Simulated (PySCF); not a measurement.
# C2H6OSeSi: core binding energies at several levels of theory

How much do the core binding energies of C2H6OSeSi (`CC(=O)[SiH2][SeH]`) depend on the level of theory, and what does each level cost?

The runs use PySCF 2.14.0, with density-fitted response routines of our own; the level of theory stands in each step. All values are computed, except where a source is named. Atoms count from 0, in the outputs and in this text.

## 1. The molecule as given

11 atoms, charge 0, multiplicity 1; geometry from: GFN2-xTB. The atoms were then displaced at random by about 0.01 Å, so the start is not that level's minimum.

Bonds of the start (Å): C0–C1 1.47, C1–O2 1.21, C1–Si3 1.96, Si3–Se4 2.22, C0–H5 1.12, C0–H6 1.08, C0–H7 1.09, Si3–H8 1.47, Si3–H9 1.49, Se4–H10 1.42.

## 2. Relaxing the molecule at PBE0-D3(BJ)/def2-SVP

Job settings and geometry (Å):

```
{"job": {"xc": "PBE0", "basis": "def2-SVP", "d3": "d3bj", "grid": 1, "shake": 0.01, "kind": "geom"}, "charge": 0, "multiplicity": 1}
C     -1.583810     0.136280    -0.580340
C     -0.144000    -0.134500    -0.531880
O      0.429170    -0.724720    -1.413170
Si     0.857330     0.496230     1.026220
Se     2.903920    -0.219100     0.553190
H     -1.752560     1.244090    -0.540500
H     -2.076850    -0.275310     0.288450
H     -2.037420    -0.228360    -1.498360
H      0.720660     1.954840     1.125760
H      0.257730    -0.137720     2.231760
H      2.463950    -0.782760    -0.676800
```

Launch:

```console
OMP_NUM_THREADS=1 python probes_run.py task.json out
```

The driver reads the jobs from task.json and runs them one after another.

Log:

```text
step   0  E = -2845.02757586  max force = 0.027788
step   1  E = -2845.03212021  max force = 0.010995
step   2  E = -2845.03257433  max force = 0.002279
step   3  E = -2845.03249346  max force = 0.004369
step   4  E = -2845.03262563  max force = 0.000697
step   5  E = -2845.03263038  max force = 0.000109
optimisation converged
```

Run time: 66 s. Hardware: 1 thread of Arm Neoverse N1, shared host; peak memory 0.5 GiB.

Relaxation path: (the energy doesn't fall at every step)

| step | energy from step 0 (eV) | largest force component (eV/Å) |
| --- | --- | --- |
| 0 | 0.0000 | 1.4289 |
| 1 | -0.1237 | 0.5654 |
| 2 | -0.1360 | 0.1172 |
| 3 | -0.1338 | 0.2247 |
| 4 | -0.1374 | 0.0358 |
| 5 | -0.1375 | 0.0056 |

Close pairs (by a distance rule), those that changed most:

| bond | before (Å) | after (Å) | change (Å) |
| --- | --- | --- | --- |
| Se4–H10 | 1.423 | 1.484 | +0.061 |
| Si3–Se4 | 2.219 | 2.262 | +0.043 |
| C0–C1 | 1.466 | 1.503 | +0.037 |
| Si3–H8 | 1.468 | 1.495 | +0.027 |
| C0–H6 | 1.080 | 1.102 | +0.022 |
| C0–H5 | 1.121 | 1.102 | -0.019 |
| C0–H7 | 1.087 | 1.099 | +0.012 |
| Si3–H9 | 1.488 | 1.496 | +0.007 |

The next job starts from the end point, and lists it.

| at the end point | value |
| --- | --- |
| point group (found at 0.08 Å tolerance) | Cs |
| rotational constants (GHz, main isotopes) | 5.971, 1.165, 0.992 |
| dipole moment (D) | 2.91 |

## 3. Core holes by ΔSCF: SCAN, X2C

Job settings and geometry (Å):

```
{"job": {"kind": "xps"}, "charge": 0, "multiplicity": 1}
C     -1.627685     0.172872    -0.500331
C     -0.151701    -0.111485    -0.477789
O      0.403575    -0.687125    -1.385483
Si     0.880349     0.483599     1.077497
Se     2.996631    -0.157909     0.603751
H     -1.797520     1.260035    -0.433796
H     -2.110293    -0.278874     0.381684
H     -2.077243    -0.222788    -1.421620
H      0.714090     1.962604     1.222636
H      0.307422    -0.151041     2.304542
H      2.419444    -0.711128    -0.646574
```

With the program's defaults for keys left out, this is: delta-SCF UKS SCAN, pcX-2 on the ionised atom, pcseg-1 elsewhere, spin-free X2C.

Log:

```text
ground state, core basis on atom 0 (C), 148 functions
  cycle   1  E = -2868.41911523  |g| = 7.00e-01
  cycle   2  E = -2867.71805216  |g| = 1.89e+00
  cycle   3  E = -2868.51273880  |g| = 2.44e-01
  cycle   4  E = -2868.52588988  |g| = 9.06e-02
  cycle   5  E = -2868.52789124  |g| = 1.79e-02
  cycle   6  E = -2868.52799638  |g| = 6.16e-03
  cycle   7  E = -2868.52801250  |g| = 1.83e-03
  cycle   8  E = -2868.52801383  |g| = 4.61e-04
  E(ground) = -2868.57659125 Eh
hole in C 1s of atom 0
  cycle   1  E = -2857.25779013  |g| = 1.50e+00
  cycle   2  E = -2854.61310087  |g| = 2.38e+00
  cycle   3  E = -2857.49149721  |g| = 7.25e-01
  cycle   4  E = -2857.68115901  |g| = 5.79e-01
  cycle   5  E = -2857.78750277  |g| = 2.66e-01
  cycle   6  E = -2857.81778101  |g| = 8.41e-02
  cycle   7  E = -2857.82147964  |g| = 1.89e-02
  cycle   8  E = -2857.82173352  |g| = 5.73e-03
  cycle   9  E = -2857.82175849  |g| = 1.48e-03
  cycle  10  E = -2857.82175703  |g| = 9.88e-04
  cycle  11  E = -2857.82175891  |g| = 3.85e-04
  E(ion) = -2857.86925247 Eh   <S^2> = 0.7675   hole on atom = 1.000   binding energy = 291.362 eV
ground state, core basis on atom 1 (C), 148 functions
  cycle   1  E = -2868.53378924  |g| = 5.88e-02
  cycle   2  E = -2868.53376127  |g| = 2.20e-02
  cycle   3  E = -2868.53377811  |g| = 2.07e-02
  cycle   4  E = -2868.53387606  |g| = 8.09e-03
  cycle   5  E = -2868.53389077  |g| = 8.39e-04
  cycle   6  E = -2868.53388950  |g| = 1.22e-04
  E(ground) = -2868.58245946 Eh
hole in C 1s of atom 1
  cycle   1  E = -2857.18404918  |g| = 1.50e+00
  cycle   2  E = -2854.56294211  |g| = 2.50e+00
  cycle   3  E = -2857.22693360  |g| = 9.30e-01
  cycle   4  E = -2856.69179723  |g| = 1.05e+00
  cycle   5  E = -2857.64676399  |g| = 4.06e-01
  cycle   6  E = -2857.73404560  |g| = 1.87e-01
  cycle   7  E = -2857.75904138  |g| = 5.50e-02
  cycle   8  E = -2857.60525625  |g| = 4.10e-01
  cycle   9  E = -2857.62275155  |g| = 3.85e-01
  cycle  10  E = -2857.62516563  |g| = 3.81e-01
  cycle  11  E = -2857.62101411  |g| = 3.92e-01
  cycle  12  E = -2857.60753086  |g| = 4.11e-01
  cycle  13  E = -2857.61256465  |g| = 4.04e-01
  cycle  14  E = -2857.60671240  |g| = 4.11e-01
  cycle  15  E = -2857.60673788  |g| = 4.10e-01
  cycle  16  E = -2857.71971938  |g| = 2.26e-01
  cycle  17  E = -2857.67233076  |g| = 3.15e-01
  cycle  18  E = -2857.75258504  |g| = 1.06e-01
  cycle  19  E = -2857.76080223  |g| = 4.20e-02
  cycle  20  E = -2857.76235135  |g| = 6.11e-03
  cycle  21  E = -2857.76235716  |g| = 5.91e-03
  cycle  22  E = -2857.76237490  |g| = 3.55e-03
  cycle  23  E = -2857.76234362  |g| = 6.93e-03
  cycle  24  E = -2857.76236655  |g| = 4.38e-03
  cycle  25  E = -2857.76237990  |g| = 2.44e-03
  cycle  26  E = -2857.76238272  |g| = 8.35e-04
  cycle  27  E = -2857.76238323  |g| = 4.99e-05
  E(ion) = -2857.80974446 Eh   <S^2> = 1.0524   hole on atom = 1.000   binding energy = 293.141 eV
ground state, core basis on atom 2 (O), 148 functions
  cycle   1  E = -2868.55590906  |g| = 9.72e-02
  cycle   2  E = -2868.55436306  |g| = 9.63e-02
  cycle   3  E = -2868.55471967  |g| = 8.74e-02
  cycle   4  E = -2868.55615437  |g| = 9.99e-03
  cycle   5  E = -2868.55617727  |g| = 8.06e-04
  cycle   6  E = -2868.55617830  |g| = 3.41e-04
  E(ground) = -2868.60253593 Eh
hole in O 1s of atom 2
  cycle   1  E = -2847.93141055  |g| = 2.22e+00
  cycle   2  E = -2846.29604971  |g| = 2.47e+00
  cycle   3  E = -2848.09803534  |g| = 9.94e-01
  cycle   4  E = -2847.70249710  |g| = 9.85e-01
  cycle   5  E = -2848.66391408  |g| = 3.84e-01
  cycle   6  E = -2848.75871370  |g| = 1.64e-01
  cycle   7  E = -2848.77313047  |g| = 7.36e-02
  cycle   8  E = -2848.77501310  |g| = 5.17e-02
  cycle   9  E = -2848.77758007  |g| = 1.85e-02
  cycle  10  E = -2848.77784165  |g| = 1.09e-02
  cycle  11  E = -2848.77794766  |g| = 4.11e-03
  cycle  12  E = -2848.77796610  |g| = 1.32e-03
  cycle  13  E = -2848.77796904  |g| = 4.10e-04
  E(ion) = -2848.82581429 Eh   <S^2> = 0.7960   hole on atom = 1.000   binding energy = 538.152 eV
ground state, core basis on atom 3 (Si), 159 functions
  cycle   1  E = -2868.62211920  |g| = 2.94e-01
  cycle   2  E = -2868.61675836  |g| = 1.79e-01
  cycle   3  E = -2868.60530935  |g| = 2.94e-01
  cycle   4  E = -2868.62306248  |g| = 1.31e-02
  cycle   5  E = -2868.62308117  |g| = 3.30e-03
  cycle   6  E = -2868.62308472  |g| = 1.13e-03
  cycle   7  E = -2868.62308625  |g| = 4.35e-04
  E(ground) = -2868.62922723 Eh
hole in Si 1s of atom 3
  cycle   1  E = -2799.66981355  |g| = 4.35e+00
  cycle   2  E = -2798.85252045  |g| = 2.55e+00
  cycle   3  E = -2799.26621041  |g| = 1.52e+00
  cycle   4  E = -2800.49112141  |g| = 7.77e-01
  cycle   5  E = -2800.62326472  |g| = 4.76e-01
  cycle   6  E = -2800.73750325  |g| = 8.39e-02
  cycle   7  E = -2800.74189538  |g| = 2.67e-02
  cycle   8  E = -2800.74233635  |g| = 1.07e-02
  cycle   9  E = -2800.74240475  |g| = 2.44e-03
  cycle  10  E = -2800.74240947  |g| = 8.53e-04
  cycle  11  E = -2800.74240932  |g| = 3.54e-04
  E(ion) = -2800.75680404 Eh   <S^2> = 0.7530   hole on atom = 1.000   binding energy = 1846.903 eV
hole in Si 2p of atom 3
  cycle   1  E = -2864.32860731  |g| = 1.24e+00
  cycle   2  E = -2863.52161954  |g| = 1.60e+00
  cycle   3  E = -2864.36040548  |g| = 7.63e-01
  cycle   4  E = -2864.62645663  |g| = 3.11e-01
  cycle   5  E = -2864.64996201  |g| = 1.58e-01
  cycle   6  E = -2864.66535998  |g| = 2.18e-02
  cycle   7  E = -2864.66562918  |g| = 8.70e-03
  cycle   8  E = -2864.66567289  |g| = 3.59e-03
  cycle   9  E = -2864.66568065  |g| = 8.93e-04
  cycle  10  E = -2864.66567975  |g| = 4.55e-04
  E(ion) = -2864.68313604 Eh   <S^2> = 0.7537   hole on atom = 1.002   binding energy = 107.379 eV
  2p3/2 = 107.142 eV   2p1/2 = 107.765 eV
```

It took 63 s on 1 thread of Arm Neoverse N1, shared host; peak memory 0.54 GiB.

The holes in one table. −ε is the ground-state orbital energy:

| hole | stands for | environment | ΔSCF (eV; 2p as the shell's mean) | −ε (eV) | ⟨S²⟩ |
| --- | --- | --- | --- | --- | --- |
| C1s on C0 | C0 | methyl carbon α to a carbonyl | 291.36 | 274.3 | 0.768 |
| C1s on C1 | C1 | carbonyl carbon | 293.14 (doubtful) | 276.5 | 1.052 |
| O1s on O2 | O2 | carbonyl oxygen | 538.15 | 517.2 | 0.796 |
| Si1s on Si3 | Si3 | silicon bonded to C, Se, 2 H | 1846.90 | 1794.1 | 0.753 |
| Si2p on Si3 | Si3 | silicon bonded to C, Se, 2 H | 107.35 | 96.9 | 0.754 |

Doubtful: the ion did not converge, its hole moved, or its ⟨S²⟩ is well above 0.75.

With the spin-orbit splitting: Si3 2p3/2 107.14, 2p1/2 107.77 eV. The table gives each 2p level as the mean over the whole 2p shell (two parts 2p3/2, one part 2p1/2), which differs a little from the single hole in the log.

## 4. Core-electron binding energies: B3LYP, X2C

The job, as its differences from that of step 3:

```diff
@@ -1,2 +1,2 @@
-{"job": {"kind": "xps"}, "charge": 0, "multiplicity": 1}
+{"job": {"kind": "xps", "xc": "B3LYP"}, "charge": 0, "multiplicity": 1}
 C     -1.627685     0.172872    -0.500331
```

Level: delta-SCF UKS B3LYP, pcX-2 on the ionised atom, pcseg-1 elsewhere, spin-free X2C.

Log:

```text
ground state, core basis on atom 0 (C), 148 functions
  cycle   1  E = -2868.42188509  |g| = 7.57e-01
  cycle   2  E = -2867.83873922  |g| = 1.83e+00
  cycle   3  E = -2868.53954641  |g| = 1.70e-01
  cycle   4  E = -2868.54586714  |g| = 7.60e-02
  cycle   5  E = -2868.54724616  |g| = 1.19e-02
  cycle   6  E = -2868.54728864  |g| = 3.52e-03
  cycle   7  E = -2868.54729131  |g| = 8.51e-04
  cycle   8  E = -2868.54729095  |g| = 2.69e-04
  E(ground) = -2868.55114720 Eh
hole in C 1s of atom 0
  cycle   1  E = -2857.28217283  |g| = 1.51e+00
  cycle   2  E = -2854.75003269  |g| = 2.33e+00
  cycle   3  E = -2857.58713901  |g| = 6.40e-01
  cycle   4  E = -2857.74270259  |g| = 4.89e-01
  cycle   5  E = -2857.82378254  |g| = 1.75e-01
  cycle   6  E = -2857.83612395  |g| = 4.49e-02
  cycle   7  E = -2857.83713270  |g| = 1.19e-02
  cycle   8  E = -2857.83723654  |g| = 2.52e-03
  cycle   9  E = -2857.83724078  |g| = 7.64e-04
  cycle  10  E = -2857.83724213  |g| = 3.48e-04
  E(ion) = -2857.84105564 Eh   <S^2> = 0.7599   hole on atom = 1.000   binding energy = 291.436 eV
ground state, core basis on atom 1 (C), 148 functions
  cycle   1  E = -2868.55229419  |g| = 4.64e-02
  cycle   2  E = -2868.55204341  |g| = 4.30e-02
  cycle   3  E = -2868.55224747  |g| = 2.97e-02
  cycle   4  E = -2868.55240466  |g| = 7.12e-03
  cycle   5  E = -2868.55241435  |g| = 4.11e-04
  E(ground) = -2868.55631192 Eh
hole in C 1s of atom 1
  cycle   1  E = -2857.20915364  |g| = 1.51e+00
  cycle   2  E = -2854.84849584  |g| = 2.42e+00
  cycle   3  E = -2857.39949136  |g| = 7.82e-01
  cycle   4  E = -2857.48237489  |g| = 7.09e-01
  cycle   5  E = -2857.72415547  |g| = 2.94e-01
  cycle   6  E = -2857.76027151  |g| = 1.26e-01
  cycle   7  E = -2857.77212374  |g| = 3.34e-02
  cycle   8  E = -2857.77284039  |g| = 2.29e-02
  cycle   9  E = -2857.77297326  |g| = 1.87e-02
  cycle  10  E = -2857.77308391  |g| = 1.39e-02
  cycle  11  E = -2857.77318191  |g| = 7.52e-03
  cycle  12  E = -2857.77322145  |g| = 3.20e-04
  cycle  13  E = -2857.77322192  |g| = 1.85e-04
  E(ion) = -2857.77708789 Eh   <S^2> = 0.9207   hole on atom = 1.000   binding energy = 293.318 eV
ground state, core basis on atom 2 (O), 148 functions
  cycle   1  E = -2868.57417448  |g| = 7.55e-02
  cycle   2  E = -2868.57278564  |g| = 9.71e-02
  cycle   3  E = -2868.57419035  |g| = 4.07e-02
  cycle   4  E = -2868.57448826  |g| = 2.82e-03
  cycle   5  E = -2868.57448992  |g| = 3.48e-04
  E(ground) = -2868.57835539 Eh
hole in O 1s of atom 2
  cycle   1  E = -2847.96400906  |g| = 2.23e+00
  cycle   2  E = -2846.43257450  |g| = 2.45e+00
  cycle   3  E = -2848.29458886  |g| = 8.70e-01
  cycle   4  E = -2847.79571095  |g| = 9.66e-01
  cycle   5  E = -2848.71498161  |g| = 3.40e-01
  cycle   6  E = -2848.79403180  |g| = 1.22e-01
  cycle   7  E = -2848.80254335  |g| = 4.58e-02
  cycle   8  E = -2848.80414082  |g| = 9.10e-03
  cycle   9  E = -2848.80419843  |g| = 2.89e-03
  cycle  10  E = -2848.80420761  |g| = 1.02e-03
  cycle  11  E = -2848.80421211  |g| = 5.32e-04
  cycle  12  E = -2848.80421187  |g| = 3.29e-04
  E(ion) = -2848.80809109 Eh   <S^2> = 0.7602   hole on atom = 1.000   binding energy = 537.976 eV
ground state, core basis on atom 3 (Si), 159 functions
  cycle   1  E = -2868.61405995  |g| = 1.67e-01
  cycle   2  E = -2868.61312085  |g| = 8.66e-02
  cycle   3  E = -2868.61183715  |g| = 1.16e-01
  cycle   4  E = -2868.61445390  |g| = 1.17e-02
  cycle   5  E = -2868.61447502  |g| = 2.21e-03
  cycle   6  E = -2868.61447525  |g| = 1.55e-04
  E(ground) = -2868.61784655 Eh
hole in Si 1s of atom 3
  cycle   1  E = -2799.69883387  |g| = 4.39e+00
  cycle   2  E = -2799.40429282  |g| = 2.33e+00
  cycle   3  E = -2799.89561828  |g| = 1.23e+00
  cycle   4  E = -2800.60562551  |g| = 6.75e-01
  cycle   5  E = -2800.74309547  |g| = 3.13e-01
  cycle   6  E = -2800.79101577  |g| = 4.43e-02
  cycle   7  E = -2800.79218832  |g| = 1.11e-02
  cycle   8  E = -2800.79226549  |g| = 3.45e-03
  cycle   9  E = -2800.79227123  |g| = 7.93e-04
  cycle  10  E = -2800.79227089  |g| = 2.48e-04
  E(ion) = -2800.79564021 Eh   <S^2> = 0.7521   hole on atom = 1.000   binding energy = 1845.536 eV
hole in Si 2p of atom 3
  cycle   1  E = -2864.32769050  |g| = 1.23e+00
  cycle   2  E = -2863.91428375  |g| = 1.35e+00
  cycle   3  E = -2864.51001915  |g| = 5.62e-01
  cycle   4  E = -2864.65022566  |g| = 2.27e-01
  cycle   5  E = -2864.66473710  |g| = 9.47e-02
  cycle   6  E = -2864.67000320  |g| = 1.06e-02
  cycle   7  E = -2864.67006725  |g| = 2.11e-03
  cycle   8  E = -2864.67006969  |g| = 1.07e-03
  cycle   9  E = -2864.67007115  |g| = 2.84e-04
  E(ion) = -2864.67342926 Eh   <S^2> = 0.7536   hole on atom = 1.002   binding energy = 107.333 eV
  2p3/2 = 107.094 eV   2p1/2 = 107.713 eV
```

Wall time 87 s (1 thread of Arm Neoverse N1, shared host); peak memory 0.68 GiB.

Binding energies by hole, beside the orbital energy of the ground state; the difference holds orbital relaxation and, for a density functional, its self-interaction error:

| hole | stands for | environment | ΔSCF (eV; 2p as the shell's mean) | −ε (eV) | ⟨S²⟩ |
| --- | --- | --- | --- | --- | --- |
| C1s on C0 | C0 | methyl carbon α to a carbonyl | 291.44 | 277.6 | 0.760 |
| C1s on C1 | C1 | carbonyl carbon | 293.32 (doubtful) | 279.8 | 0.921 |
| O1s on O2 | O2 | carbonyl oxygen | 537.98 | 521.4 | 0.760 |
| Si1s on Si3 | Si3 | silicon bonded to C, Se, 2 H | 1845.54 | 1803.7 | 0.752 |
| Si2p on Si3 | Si3 | silicon bonded to C, Se, 2 H | 107.30 | 99.5 | 0.754 |

Doubtful: the ion did not converge, its hole moved, or its ⟨S²⟩ is well above 0.75.

With the spin-orbit splitting: Si3 2p3/2 107.09, 2p1/2 107.71 eV. The table gives each 2p level as the mean over the whole 2p shell (two parts 2p3/2, one part 2p1/2), which differs a little from the single hole in the log.

## 5. X-ray photoelectron lines: PBE0, X2C

The job, as its differences from that of step 4:

```diff
@@ -1,2 +1,2 @@
-{"job": {"kind": "xps", "xc": "B3LYP"}, "charge": 0, "multiplicity": 1}
+{"job": {"kind": "xps", "xc": "PBE0"}, "charge": 0, "multiplicity": 1}
 C     -1.627685     0.172872    -0.500331
```

With the program's defaults for keys left out, this is: delta-SCF UKS PBE0, pcX-2 on the ionised atom, pcseg-1 elsewhere, spin-free X2C.

Log:

```text
ground state, core basis on atom 0 (C), 148 functions
  cycle   1  E = -2867.78536883  |g| = 7.07e-01
  cycle   2  E = -2867.37128548  |g| = 1.59e+00
  cycle   3  E = -2867.89124546  |g| = 1.32e-01
  cycle   4  E = -2867.89519579  |g| = 5.60e-02
  cycle   5  E = -2867.89595294  |g| = 9.01e-03
  cycle   6  E = -2867.89597388  |g| = 2.72e-03
  cycle   7  E = -2867.89597603  |g| = 6.93e-04
  cycle   8  E = -2867.89597563  |g| = 2.18e-04
  E(ground) = -2867.89903067 Eh
hole in C 1s of atom 0
  cycle   1  E = -2856.65210523  |g| = 1.51e+00
  cycle   2  E = -2855.70287007  |g| = 1.89e+00
  cycle   3  E = -2857.07662912  |g| = 5.23e-01
  cycle   4  E = -2857.12592207  |g| = 4.55e-01
  cycle   5  E = -2857.20374900  |g| = 6.84e-02
  cycle   6  E = -2857.20595886  |g| = 2.02e-02
  cycle   7  E = -2857.20618510  |g| = 6.05e-03
  cycle   8  E = -2857.20621593  |g| = 2.48e-03
  cycle   9  E = -2857.20622386  |g| = 8.40e-04
  cycle  10  E = -2857.20622298  |g| = 2.74e-04
  E(ion) = -2857.20923653 Eh   <S^2> = 0.7629   hole on atom = 1.000   binding energy = 290.884 eV
ground state, core basis on atom 1 (C), 148 functions
  cycle   1  E = -2867.90177362  |g| = 6.14e-02
  cycle   2  E = -2867.90162487  |g| = 3.59e-02
  cycle   3  E = -2867.90161633  |g| = 3.77e-02
  cycle   4  E = -2867.90187892  |g| = 7.01e-03
  cycle   5  E = -2867.90189011  |g| = 3.30e-04
  E(ground) = -2867.90498379 Eh
hole in C 1s of atom 1
  cycle   1  E = -2856.57664161  |g| = 1.51e+00
  cycle   2  E = -2854.40300207  |g| = 2.31e+00
  cycle   3  E = -2856.78475102  |g| = 7.59e-01
  cycle   4  E = -2856.96761830  |g| = 5.90e-01
  cycle   5  E = -2857.11044806  |g| = 2.42e-01
  cycle   6  E = -2857.13445873  |g| = 8.27e-02
  cycle   7  E = -2857.13916483  |g| = 2.35e-02
  cycle   8  E = -2857.13944356  |g| = 9.91e-03
  cycle   9  E = -2857.13951290  |g| = 4.72e-03
  cycle  10  E = -2857.13953780  |g| = 2.50e-03
  cycle  11  E = -2857.13955380  |g| = 7.31e-04
  cycle  12  E = -2857.13955831  |g| = 2.58e-04
  E(ion) = -2857.14261201 Eh   <S^2> = 0.8791   hole on atom = 1.000   binding energy = 292.859 eV
ground state, core basis on atom 2 (O), 148 functions
  cycle   1  E = -2867.92288612  |g| = 9.64e-02
  cycle   2  E = -2867.92175015  |g| = 8.94e-02
  cycle   3  E = -2867.92253819  |g| = 6.10e-02
  cycle   4  E = -2867.92321033  |g| = 3.26e-03
  cycle   5  E = -2867.92321682  |g| = 3.64e-04
  E(ground) = -2867.92627755 Eh
hole in O 1s of atom 2
  cycle   1  E = -2847.32771723  |g| = 2.23e+00
  cycle   2  E = -2845.93566751  |g| = 2.35e+00
  cycle   3  E = -2847.69487174  |g| = 8.42e-01
  cycle   4  E = -2848.03840987  |g| = 4.50e-01
  cycle   5  E = -2848.14659401  |g| = 1.81e-01
  cycle   6  E = -2848.16869709  |g| = 4.43e-02
  cycle   7  E = -2848.16993298  |g| = 2.18e-02
  cycle   8  E = -2848.17042067  |g| = 6.85e-03
  cycle   9  E = -2848.17051282  |g| = 2.45e-03
  cycle  10  E = -2848.17053857  |g| = 8.72e-04
  cycle  11  E = -2848.17054687  |g| = 3.42e-04
  E(ion) = -2848.17362754 Eh   <S^2> = 0.7619   hole on atom = 1.000   binding energy = 537.497 eV
ground state, core basis on atom 3 (Si), 159 functions
  cycle   1  E = -2867.96181513  |g| = 2.13e-01
  cycle   2  E = -2867.96038593  |g| = 1.02e-01
  cycle   3  E = -2867.95843202  |g| = 1.42e-01
  cycle   4  E = -2867.96233530  |g| = 8.43e-03
  cycle   5  E = -2867.96234898  |g| = 1.53e-03
  cycle   6  E = -2867.96235237  |g| = 1.37e-04
  E(ground) = -2867.96497476 Eh
hole in Si 1s of atom 3
  cycle   1  E = -2799.07661353  |g| = 4.39e+00
  cycle   2  E = -2799.03850388  |g| = 2.14e+00
  cycle   3  E = -2799.48839578  |g| = 1.08e+00
  cycle   4  E = -2800.03623629  |g| = 5.69e-01
  cycle   5  E = -2800.14036432  |g| = 2.41e-01
  cycle   6  E = -2800.16865905  |g| = 3.12e-02
  cycle   7  E = -2800.16925326  |g| = 6.98e-03
  cycle   8  E = -2800.16928260  |g| = 2.15e-03
  cycle   9  E = -2800.16928523  |g| = 6.04e-04
  cycle  10  E = -2800.16928594  |g| = 1.98e-04
  E(ion) = -2800.17191098 Eh   <S^2> = 0.7522   hole on atom = 1.000   binding energy = 1844.743 eV
hole in Si 2p of atom 3
  cycle   1  E = -2863.68749409  |g| = 1.23e+00
  cycle   2  E = -2863.41508629  |g| = 1.22e+00
  cycle   3  E = -2863.90171662  |g| = 5.00e-01
  cycle   4  E = -2864.01448265  |g| = 1.92e-01
  cycle   5  E = -2864.02530055  |g| = 7.55e-02
  cycle   6  E = -2864.02859509  |g| = 7.58e-03
  cycle   7  E = -2864.02862978  |g| = 1.46e-03
  cycle   8  E = -2864.02863222  |g| = 8.28e-04
  cycle   9  E = -2864.02863277  |g| = 2.94e-04
  E(ion) = -2864.03124434 Eh   <S^2> = 0.7545   hole on atom = 1.002   binding energy = 107.042 eV
  2p3/2 = 106.804 eV   2p1/2 = 107.421 eV
```

Wall time 84 s (1 thread of Arm Neoverse N1, shared host); peak memory 0.67 GiB.

The holes in one table. −ε is the ground-state orbital energy:

| hole | stands for | environment | ΔSCF (eV; 2p as the shell's mean) | −ε (eV) | ⟨S²⟩ |
| --- | --- | --- | --- | --- | --- |
| C1s on C0 | C0 | methyl carbon α to a carbonyl | 290.88 | 279.0 | 0.763 |
| C1s on C1 | C1 | carbonyl carbon | 292.86 (doubtful) | 281.2 | 0.879 |
| O1s on O2 | O2 | carbonyl oxygen | 537.50 | 523.6 | 0.762 |
| Si1s on Si3 | Si3 | silicon bonded to C, Se, 2 H | 1844.74 | 1807.4 | 0.752 |
| Si2p on Si3 | Si3 | silicon bonded to C, Se, 2 H | 107.01 | 100.3 | 0.754 |

Doubtful: the ion did not converge, its hole moved, or its ⟨S²⟩ is well above 0.75.

With the spin-orbit splitting: Si3 2p3/2 106.80, 2p1/2 107.42 eV. The table gives each 2p level as the mean over the whole 2p shell (two parts 2p3/2, one part 2p1/2), which differs a little from the single hole in the log.

(Part 1 of 3 ends here.)
